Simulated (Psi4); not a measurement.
**CHAuO (Au(CO)H) at TPSS/def2-SV(P) (core potential, sweep point 1)**

We compute a geometry optimisation of CHAuO (Au(CO)H). 

The results are computed with Psi4 1.11.

1 further run of the same task is left out (set aside as unsound or not needed).

### 1 The system as given

CHAuO: 4 atoms, total charge 0, spin state singlet. SMILES: `[H][Au]<-[C-]#[O+]`. The shape comes from GFN2-xTB, which is rough for such elements, and wasn't checked as a minimum. The run starts from this shape.

Bond lengths: Au1–C2 1.890 Å, C2–O3 1.136 Å, Au1–H4 1.452 Å. Angles: Au1–C2–O3 149.2°, C2–Au1–H4 166.0°.

### 2 A geometry optimisation at TPSS/def2-SV(P) (core potential, sweep point 1)

input.in

```
memory 1600 MB

molecule mol {
  0 1
  Au    -0.191340     0.186600    -0.826540
  C     -0.149280     0.119090     1.061670
  O      0.303560    -0.306400     2.012850
  H      0.037070     0.000710    -2.247970
  units angstrom
  symmetry c1
}

set globals {
  basis                def2-SV(P)
  puream               true
  scf_type             pk
  dft_radial_points    99
  dft_spherical_points 590
  g_convergence        gau_tight
  geom_maxiter         50
}

energy_value, wavefunction = optimize("tpss", return_wfn=True)
print_variables()
```

The run is started by

```sh
psi4 input.in input.out -n 1
```

input.out:

```text
Psi4 1.11 release

gradient() will perform analytic gradient computation.

   => Loading Basis Set <=

    Name: DEF2-SV(P)
    Role: ORBITAL
    Keyword: BASIS

    !!!  WARNING: ECP capability is in beta. Please check occupations closely.  !!!

         ---------------------------------------------------------
                                   SCF
                              RKS Reference
                        1 Threads,   1525 MiB Core
         ---------------------------------------------------------

  ==> Geometry <==

    Molecular point group: c1
    Full point group: C1

    Geometry (in Angstrom), charge = 0, multiplicity = 1:

       Center              X                  Y                   Z               Mass
    ------------   -----------------  -----------------  -----------------  -----------------
         AU          -0.038283077558     0.039310460186    -0.294915129606   196.966568790000
         C            0.003776922442    -0.028199539814     1.593294870394    12.000000000000
         O            0.456616922442    -0.453689539814     2.544474870394    15.994914619570
         H            0.190126922442    -0.146579539814    -1.716345129606     1.007825032230

  Running in c1 symmetry.

  Rotational constants: A =     10.41967  B =      0.10550  C =      0.10444 [cm^-1]
  Rotational constants: A = 312373.79512  B =   3162.76941  C =   3131.06752 [MHz]
  Nuclear repulsion =   90.657718296986118

  Charge       = 0
  Multiplicity = 1
  Electrons    = 34
  Nalpha       = 17
  Nbeta        = 17

  ==> Algorithm <==

  SCF Algorithm Type is PK.
  DIIS enabled.
  MOM disabled.
  Fractional occupation disabled.
  Guess Type is SAD.
  Energy threshold   = 1.00e-08
  Density threshold  = 1.00e-08
  Integral threshold = 1.00e-12

  ==> Primary Basis <==

  Basis Set: DEF2-SV(P)
    Blend: DEF2-SV(P)
    Number of shells: 25
    Number of basis functions: 55
    Number of Cartesian functions: 59
    Spherical Harmonics?: true
    Max angular momentum: 2

  Core potential: DEF2-SV(P)
    Number of shells: 4
    Number of ECP primitives: 14
    Number of ECP core electrons: 60
    Max angular momentum: 3

  ==> DFT Potential <==

   => LibXC <=

    Version 7.1.2

   => Composite Functional: TPSS <=

    TPSS Meta-GGA XC Functional

    Deriv               =              1
    GGA                 =           TRUE
    Meta                =           TRUE

    Exchange Hybrid     =          FALSE
    MP2 Hybrid          =          FALSE

   => Exchange Functionals <=

    1.0000   XC_MGGA_X_TPSS

   => Correlation Functionals <=

    1.0000   XC_MGGA_C_TPSS

   => LibXC Density Thresholds  <==

    XC_MGGA_C_TPSS:  1.00E-15
    XC_MGGA_X_TPSS:  1.00E-15

   => Molecular Quadrature <=

    Radial Scheme          =       TREUTLER
    Pruning Scheme         =           NONE
    Nuclear Scheme         =       TREUTLER

    Blocking Scheme        =         OCTREE
    BS radius alpha        =              1
    Pruning alpha          =              1
    Radial Points          =             99
    Spherical Points       =            590
    Total Points           =         224377
    Total Blocks           =           1727
    Max Points             =            256
    Max Functions          =             55
    Weights Tolerance      =       1.00E-15

  ==> Integral Setup <==

  Using in-core PK algorithm.
   Calculation information:
      Number of atoms:                   4
      Number of AO shells:              25
      Number of primitives:             46
      Number of atomic orbitals:        59
      Number of basis functions:        55

      Integral cutoff                 1.00e-12
      Number of threads:                 1

  Performing in-core PK
  Using 2373140 doubles for integral storage.
  We computed 49522 shell quartets total.
  Whereas there are 52975 unique shell quartets.

  ==> DiskJK: Disk-Based J/K Matrices <==

    J tasked:                  Yes
    K tasked:                   No
    wK tasked:                  No
    Memory [MiB]:              397
    Schwarz Cutoff:          1E-12

  Cached 100.0% of DFT collocation blocks in 0.729 [GiB].

  Minimum eigenvalue in the overlap matrix is 9.4674724676E-03.
  Reciprocal condition number of the overlap matrix is 2.2802371836E-03.
    Using symmetric orthogonalization.

  ==> Pre-Iterations <==

  SCF Guess: Superposition of Atomic Densities via on-the-fly atomic UHF (no occupation information).

   -------------------------
    Irrep   Nso     Nmo
   -------------------------
     A         55      55
   -------------------------
    Total      55      55
   -------------------------

  ==> Iterations <==

                        Total Energy        Delta E     RMS |[F,P]|

[... 4 lines left out ...]
   @RKS iter   4:  -249.53813170999433   -2.44974e-02   2.37971e-03 ADIIS/DIIS
[... 6 lines left out ...]
   @RKS iter  11:  -249.54693077597582   -7.36122e-12   2.02728e-08 DIIS
[... 40 lines left out ...]
    Two-Electron Energy =                 258.6671154379394579
[... 20 lines left out ...]
 Dipole Z            :        -41.9704001           42.6999408            0.7295408
[... 209 lines left out ...]
    !!!  WARNING: ECP capability is in beta. Please check occupations closely.  !!!
[... 56 lines left out ...]
   @RKS iter   5:  -249.56628231846483   -1.22696e-04   3.15115e-05 DIIS
[... 12 lines left out ...]
    Final Occupation by Irrep:
[... 14 lines left out ...]
    VV10 Nonlocal Energy =                  0.0000000000000000
[... 109 lines left out ...]
	Measures of convergence in internal coordinates in au.
[... 113 lines left out ...]
   @RKS iter   2:  -249.56693641089666    2.09757e-04   4.13183e-04 ADIIS/DIIS
[... 6 lines left out ...]
   @RKS iter   9:  -249.56717395778452   -1.05160e-12   4.61567e-09 DIIS
[... 20 lines left out ...]
    DFT Exchange-Correlation Energy =     -27.0025420561246818
[... 61 lines left out ...]
    Weights Tolerance      =       1.00E-15
[... 161 lines left out ...]
   @RKS iter   0:  -249.51342386795838   -2.49513e+02   6.72051e-03
[... 6 lines left out ...]
   @RKS iter   7:  -249.56892509105739   -1.96847e-07   1.15572e-06 DIIS
[... 20 lines left out ...]
    Nuclear Repulsion Energy =             85.6656360476324323
[... 20 lines left out ...]
 Dipole X            :         -4.3783249            4.3514904           -0.0268345
[... 191 lines left out ...]
   @RKS iter   1:  -249.56895005686872   -1.95013e-02   5.69903e-04 ADIIS/DIIS
[... 6 lines left out ...]
   @RKS iter   8:  -249.56942680563583   -4.77485e-10   9.47226e-08 DIIS
[... 20 lines left out ...]
    One-Electron Energy =                -562.1262923047704589
[... 20 lines left out ...]
 Dipole Y            :          3.5627062           -3.5918284           -0.0291222
[... 191 lines left out ...]
   @RKS iter   2:  -249.56940247153645    1.11663e-04   3.03053e-04 ADIIS/DIIS
[... 6 lines left out ...]
   @RKS iter   9:  -249.56953134098512   -1.56319e-12   4.03705e-09 DIIS
[... 20 lines left out ...]
    DFT Exchange-Correlation Energy =     -27.0036949775456847
[... 61 lines left out ...]
    Weights Tolerance      =       1.00E-15
[... 163 lines left out ...]
   @RKS iter   0:  -249.56890262990973   -2.49569e+02   8.83408e-04
[... 6 lines left out ...]
   @RKS iter   7:  -249.56956858907438   -9.73444e-11   4.96549e-08 DIIS
[... 20 lines left out ...]
    One-Electron Energy =                -562.4396206080502907
[... 20 lines left out ...]
 Dipole Y            :          2.9494927           -2.9992876           -0.0497949
[... 168 lines left out ...]
    Weights Tolerance      =       1.00E-15
[... 42 lines left out ...]
   @RKS iter   5:  -249.56958699655485   -1.04836e-05   2.77773e-05 DIIS
[... 12 lines left out ...]
    Final Occupation by Irrep:
[... 14 lines left out ...]
    VV10 Nonlocal Energy =                  0.0000000000000000
[... 111 lines left out ...]
	Measures of convergence in internal coordinates in au.
[... 95 lines left out ...]
   @RKS iter   2:  -249.56958803575367    6.15364e-08   7.04464e-06 DIIS
[... 17 lines left out ...]
  @RKS Final Energy:  -249.56958810528920
[... 9 lines left out ...]
    Total Energy =                       -249.5695881052891991
[... 115 lines left out ...]
	   Step    Total Energy     Delta E     Max Force     RMS Force      Max Disp      RMS Disp
[... 91 lines left out ...]
   @RKS iter   3:  -249.56958810580457   -2.17599e-09   1.31850e-07 DIIS
[... 20 lines left out ...]
    One-Electron Energy =                -562.6422291552630668
[... 20 lines left out ...]
 Dipole Y            :         -0.0004060            0.0004009           -0.0000051
[... 168 lines left out ...]
    Weights Tolerance      =       1.00E-15
[... 24 lines left out ...]
   @RKS iter   5:  -249.56958810671506   -2.78533e-12   1.19172e-08 DIIS
[... 40 lines left out ...]
    Two-Electron Energy =                 254.1209027370009608
[... 20 lines left out ...]
 Dipole Z            :        -45.4048122           46.4216271            1.0168149
[... 10 lines left out ...]
  ==> Geometry <==

    Molecular point group: c1
    Full point group: C_inf_v

    Geometry (in Angstrom), charge = 0, multiplicity = 1:

       Center              X                  Y                   Z               Mass
    ------------   -----------------  -----------------  -----------------  -----------------
         AU          -0.000000014320    -0.000000020911    -0.321145744033   196.966568790000
         C           -0.000000014320    -0.000000020911     1.676466868695    12.000000000000
         O            0.000000191011     0.000000258445     2.819842564707    15.994914619570
         H           -0.000000062300     0.000000234072    -1.950505435928     1.007825032230

  Nuclear repulsion =   85.956268851926623

   => Molecular Quadrature <=

    Radial Scheme          =       TREUTLER
    Pruning Scheme         =           NONE
    Nuclear Scheme         =       TREUTLER

    Blocking Scheme        =         OCTREE
    BS radius alpha        =              1
    Pruning alpha          =              1
    Radial Points          =             99
    Spherical Points       =            590
    Total Points           =         224189
    Total Blocks           =           1722
    Max Points             =            256
    Max Functions          =             54
    Weights Tolerance      =       1.00E-15

  -Total Gradient:
     Atom            X                  Y                   Z
    ------   -----------------  -----------------  -----------------
       1        0.000000010520    -0.000000000822     0.000009629654
       2       -0.000000011541    -0.000000001962    -0.000002649979
       3        0.000000005159     0.000000001769    -0.000000084376
       4       -0.000000004144     0.000000001002     0.000000228773

	total time  =          1 seconds =       0.02 minutes

    			-----------------------------------------

    			 OPTKING 3.0: for geometry optimizations

    			        with contributions from

    			-----------------------------------------

	                            ===> Fragment 1 <==

	 Z (Atomic Numbers)          Masses                          Geom
	      79.000000            196.966569        -0.00000003 -0.00000004 -0.60687750
	       6.000000            12.000000         -0.00000003 -0.00000004  3.16806324
	       8.000000            15.994915          0.00000036  0.00000049  5.32873016
	       1.000000             1.007825         -0.00000012  0.00000044 -3.68592108

	 - Coordinate -           - BOHR/RAD -       - ANG/DEG -
	 R(1,2)           =         3.774941           1.997613
	 R(1,4)           =         3.079044           1.629360
	 R(2,3)           =         2.160667           1.143376
	 L(2,1,4)         =         3.141593         180.000002
	 l(2,1,4)         =         3.141592         179.999991
	 L(1,2,3)         =         3.141592         179.999990
	 l(1,2,3)         =         3.141593         180.000014

	        --- Internal Coordinate Step in ANG or DEG, aJ/ANG or AJ/DEG ---
	-------------------------------------------------------------------------------
	           Coordinate      Previous         Force          Change          New
	           ----------      --------        ------          ------        ------
	               R(1,2)       1.99761        0.00005        0.00002       1.99763
	               R(1,4)       1.62936       -0.00001       -0.00001       1.62935
	               R(2,3)       1.14338        0.00002       -0.00000       1.14338
	             L(2,1,4)     180.00000       -0.00000       -0.00069     179.99931
	             l(2,1,4)     179.99999        0.00000       -0.00000     179.99999
	             L(1,2,3)     179.99999        0.00000       -0.00125     179.99874
	             l(1,2,3)     180.00001       -0.00000       -0.00001     180.00001
	-------------------------------------------------------------------------------

	                                 ==> Convergence Check <==

	Measures of convergence in internal coordinates in au.

	Criteria marked as inactive (o), active & met (*), and active & unmet ( ).

	----------------------------------------------------------------------------------------------
	   Step    Total Energy     Delta E     Max Force     RMS Force      Max Disp      RMS Disp
	----------------------------------------------------------------------------------------------
	  Convergence Criteria              o    1.50e-05 *    1.00e-05 *    6.00e-05 *    4.00e-05 *
	----------------------------------------------------------------------------------------------
	     6    -249.56958811   -8.86e-10 o    6.30e-06 *    2.55e-06 *    4.14e-05 *    1.90e-05 *  ~
	----------------------------------------------------------------------------------------------

Next Geometry in Ang
	Fragment 1 (Ang)

	   Au  -0.0000106968  -0.0000000091  -0.3211585607
	    C  -0.0000117390   0.0000000415   1.6764759613
	    O   0.0000127542   0.0000002070   2.8198515865
	    H   0.0000097817   0.0000002113  -1.9505107336

    Final optimized geometry and variables:
    Molecular point group: c1
    Full point group: C_inf_v

    Geometry (in Angstrom), charge = 0, multiplicity = 1:

    AU          -0.000000014320    -0.000000020911    -0.321145744033
    C           -0.000000014320    -0.000000020911     1.676466868695
    O            0.000000191011     0.000000258445     2.819842564707
    H           -0.000000062300     0.000000234072    -1.950505435928

  Variable Map:
  ----------------------------------------------------------------------------
  "CURRENT ENERGY"              =>    -249.569588106715
  "CURRENT REFERENCE ENERGY"    =>    -249.569588106715
  "DD SOLVATION ENERGY"         =>       0.000000000000
  "DFT FUNCTIONAL TOTAL ENERGY" =>    -249.569588106715
  "DFT TOTAL ENERGY"            =>    -249.569588106715
  "DFT VV10 ENERGY"             =>       0.000000000000
  "DFT XC ENERGY"               =>     -27.003922517324
  "GRID ELECTRONS ALPHA"        =>      17.000000012472
  "GRID ELECTRONS BETA"         =>      17.000000012472
  "GRID ELECTRONS TOTAL"        =>      34.000000024943
  "NUCLEAR REPULSION ENERGY"    =>      85.956268851927
  "ONE-ELECTRON ENERGY"         =>    -562.642837178318
  "OPTIMIZATION ITERATIONS"     =>      11.000000000000
  "PCM POLARIZATION ENERGY"     =>       0.000000000000
  "PE ENERGY"                   =>       0.000000000000
  "SCF ITERATION ENERGY"        =>    -249.569588106715
  "SCF ITERATIONS"              =>       6.000000000000
  "SCF TOTAL ENERGY"            =>    -249.569588106715
  "TWO-ELECTRON ENERGY"         =>     254.120902737001
  "XC GRID RADIAL POINTS"       =>      99.000000000000
  "XC GRID SPHERICAL POINTS"    =>     590.000000000000
  "XC GRID TOTAL POINTS"        =>  224189.000000000000

  Array Variable Map:
  ----------------------------------------------------------------------------
  "CURRENT DIPOLE"              =>      -0.000000069568 ... 1.016814938894 1 by 3
  "CURRENT GRADIENT"            =>       0.000000010520 ... 0.000000228773 4 by 3
  "DFT TOTAL GRADIENT"          =>       0.000000010520 ... 0.000000228773 4 by 3
  "SCF DIPOLE"                  =>      -0.000000069568 ... 1.016814938894 1 by 3
  "SCF TOTAL ENERGIES"          =>    -249.569588485388 ... -249.569588106715 1 by 7
  "SCF TOTAL GRADIENT"          =>       0.000000010520 ... 0.000000228773 4 by 3

    Psi4 run time: 0:01:27.07

[set-up sections that repeat, and orbital energies of the middle runs, are left out above]
```

On the terminal:

```text
Optimizer: Optimization complete!
```

Run time: 88 s. Hardware: 1 thread of Intel Xeon 6975P-C (Granite Rapids), shared host; peak memory 1 GiB.

The path in brief:

| step | energy from the first frame kept (eV) | largest force (eV/Å) |
| --- | --- | --- |
| 0 | 0.0000 | 4.7359 |
| 1 | -0.5266 | 0.4290 |
| 2 | -0.5508 | 0.3604 |
| 3 | -0.5985 | 0.2190 |
| 4 | -0.6121 | 0.2193 |
| 5 | -0.6150 | 0.1442 |
| 6 | -0.6160 | 0.0957 |
| 7 | -0.6165 | 0.0068 |
| 8 | -0.6165 | 0.0011 |
| 9 | -0.6165 | 0.0005 |
| 10 | -0.6165 | 0.0005 |

After the run. Bond lengths: Au1–C2 1.998 Å, C2–O3 1.143 Å, Au1–H4 1.629 Å. Angles: Au1–C2–O3 180.0°, C2–Au1–H4 180.0°.

### 3 Results

Level: TPSS/def2-SV(P) (core potential, sweep point 1).

| quantity | value |
| --- | --- |
| total energy at the end | -249.56959 Eh |
| dipole moment | 2.58 D |
| HOMO energy | -6.75 eV |
| LUMO energy | -3.04 eV |
| HOMO–LUMO gap | 3.71 eV |

What this shows: At the final geometry: Bond lengths: Au1–C2 1.998 Å, C2–O3 1.143 Å, Au1–H4 1.629 Å. Angles: Au1–C2–O3 180.0°, C2–Au1–H4 180.0°. The optimisation took 11 steps and changed the energy by -0.617 eV.
